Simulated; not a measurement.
# Si2H3OF (SMILES F[Si]O[SiH3]): B3LYP/6-31G(d) (spherical functions)

What is the energy change on altering one bond length of Si2H3OF at B3LYP/6-31G* (spherical functions)? 

Program for the calculation: unnamed code.

57 further runs of the same task are left out: 57 set aside as unsound or not needed.

## 1. The structure to begin with

Si2H3OF has 7 atoms, charge 0, and is taken as a singlet. SMILES: `F[Si]O[SiH3]`. The coordinates come from a PBE0-D4/def2-TZVP relaxation. This is one conformer, not always the lowest.

Bond lengths: F1–Si2 1.617 Å, Si2–O3 1.630 Å, O3–Si4 1.657 Å, Si4–H5 1.482 Å, Si4–H6 1.483 Å, Si4–H7 1.483 Å. Angles: F1–Si2–O3 101.9°, Si2–O3–Si4 146.4°, O3–Si4–H5 107.7°, O3–Si4–H6 109.7°, O3–Si4–H7 109.7°, H5–Si4–H6 109.9°, H5–Si4–H7 109.9°, H6–Si4–H7 109.9°.

## 2. The energy at B3LYP/6-31G(d) (spherical functions)

in.yaml

```yaml
basis:
  gaussian: {orbitals: 6-31G_st_-spherical.json}
crystal:
  periodic: [false, false, false]
  atoms:
    - {symbol: F, position_ang: [0.639300, -1.829500, 1.608700]}
    - {symbol: Si, position_ang: [-0.428700, -2.165500, 0.441500]}
    - {symbol: O, position_ang: [-0.538300, -0.736500, -0.334600]}
    - {symbol: Si, position_ang: [-0.025600, 0.837100, -0.406700]}
    - {symbol: H, position_ang: [-0.705100, 1.480700, -1.555500]}
    - {symbol: H, position_ang: [-0.385700, 1.537800, 0.850000]}
    - {symbol: H, position_ang: [1.444000, 0.875800, -0.603300]}
hamiltonian: {xc: {name: B3LYP}}
accuracy: high
output: {orbitals: {seedname: orbitals}}
```

The basis set 6-31G* is read from a file made from the Basis Set Exchange's data (not shown).

On the command line:

```bash
$ dft run in.yaml --threads 1 --pin off --max-ram 3480MiB --events-out events.jsonl --progress --plain --runs-dir runs
```

Standard output:

```text
Warning: RAYON_NUM_THREADS=1 ignored (pool sized by the plan → 1); use --threads N
Functional definition: B3LYP
  name "B3LYP"
  parameter a0 = 0.2
  parameter ax = 0.72
  parameter ac = 0.81
  exchange = (1 - a0 - ax)*slater_x + ax*b88_x + a0*exact_x
  correlation = (1 - ac)*vwn_rpa_c + ac*lyp_c
1505 factors; integrals over basis functions are off by at most 3.5e-9 eV
mean field evaluation 1: about -20564.4880 eV, gradient 6.0e1 eV
mean field evaluation 2: about -20544.3938 eV, gradient 1.2e2 eV
mean field evaluation 4: about -20570.3481 eV, gradient 8.6e0 eV
mean field evaluation 8: about -20570.6077 eV, gradient 3.0e-1 eV
mean field evaluation 16: about -20570.6080 eV, gradient 3.6e-6 eV
mean field -20570.60801398 eV, -755.9559012547 hartree, gradient 6.3e-8 eV, S^2 0.000000; 0 other end points of the search recorded, 0 dependent functions left out
reference -20570.60805330 eV, -755.9559026999 hartree; 24, 24 occupied and 46, 46 virtual orbitals, 1505 factors
Total energy: -20570.60805330 eV, -755.9559026999 hartree
```

Run time: 5.4 s. Hardware: 1 thread of Arm Neoverse V2, shared host; peak memory 0.21 GiB.

## 3. The distorted shape, same level

molecule.yaml

```yaml
crystal:
  periodic: [false, false, false]
  atoms:
    - {symbol: F, position_ang: [1.173333, -1.661490, 2.192336]}
    - {symbol: Si, position_ang: [-0.428700, -2.165500, 0.441500]}
    - {symbol: O, position_ang: [-0.538300, -0.736500, -0.334600]}
    - {symbol: Si, position_ang: [-0.025600, 0.837100, -0.406700]}
    - {symbol: H, position_ang: [-0.705100, 1.480700, -1.555500]}
    - {symbol: H, position_ang: [-0.385700, 1.537800, 0.850000]}
    - {symbol: H, position_ang: [1.444000, 0.875800, -0.603300]}
basis:
  gaussian:
    orbitals: 6-31G_st_-spherical.json
hamiltonian:
  xc: {name: B3LYP}
accuracy: high
output: {orbitals: {seedname: orbitals}}
```

The basis set 6-31G* is read from a file made from the Basis Set Exchange's data (not shown).

On the command line:

```bash
$ dft run molecule.yaml --threads 1 --pin off --max-ram 3480MiB --events-out events.jsonl --progress --plain --runs-dir runs
```

Standard output:

```text
Warning: RAYON_NUM_THREADS=1 ignored (pool sized by the plan → 1); use --threads N
[... 7 set-up lines as earlier in the session ...]
1461 factors; integrals over basis functions are off by at most 6.9e-9 eV
mean field evaluation 1: about -20558.9659 eV, gradient 6.8e1 eV
mean field evaluation 2: about -20322.7043 eV, gradient 2.4e2 eV
mean field evaluation 4: about -20567.3770 eV, gradient 9.7e0 eV
mean field evaluation 8: about -20567.6665 eV, gradient 5.1e-1 eV
mean field evaluation 16: about -20567.7919 eV, gradient 8.2e-5 eV
mean field -20567.79194412 eV, -755.8524125963 hartree, gradient 4.5e-8 eV, S^2 0.000000; 0 other end points of the search recorded, 0 dependent functions left out
reference -20567.79198257 eV, -755.8524140095 hartree; 24, 24 occupied and 46, 46 virtual orbitals, 1461 factors
Total energy: -20567.79198257 eV, -755.8524140095 hartree
```

Wall time 5.7 s (1 thread of Arm Neoverse V2, shared host); peak memory 0.21 GiB.

## 4. What came out

Level: B3LYP/6-31G* (spherical functions).

```
                                                          quantity          value
                                         first shape: total energy  -755.95590 Eh
                                          first shape: HOMO energy       -7.36 eV
                                          first shape: LUMO energy       -1.68 eV
                                        first shape: HOMO–LUMO gap        5.68 eV
                                     distorted shape: total energy  -755.85241 Eh
                                      distorted shape: HOMO energy       -7.04 eV
                                      distorted shape: LUMO energy       -3.00 eV
                                    distorted shape: HOMO–LUMO gap        4.03 eV
energy change with the F1–Si2 bond stretched from 1.617 to 2.426 Å       2.816 eV
```

What this shows: With the F1–Si2 bond stretched from 1.617 to 2.426 Å the energy rises by 2.82 eV (65 kcal/mol). The first shape isn't relaxed at this level, so the change isn't measured from a minimum.
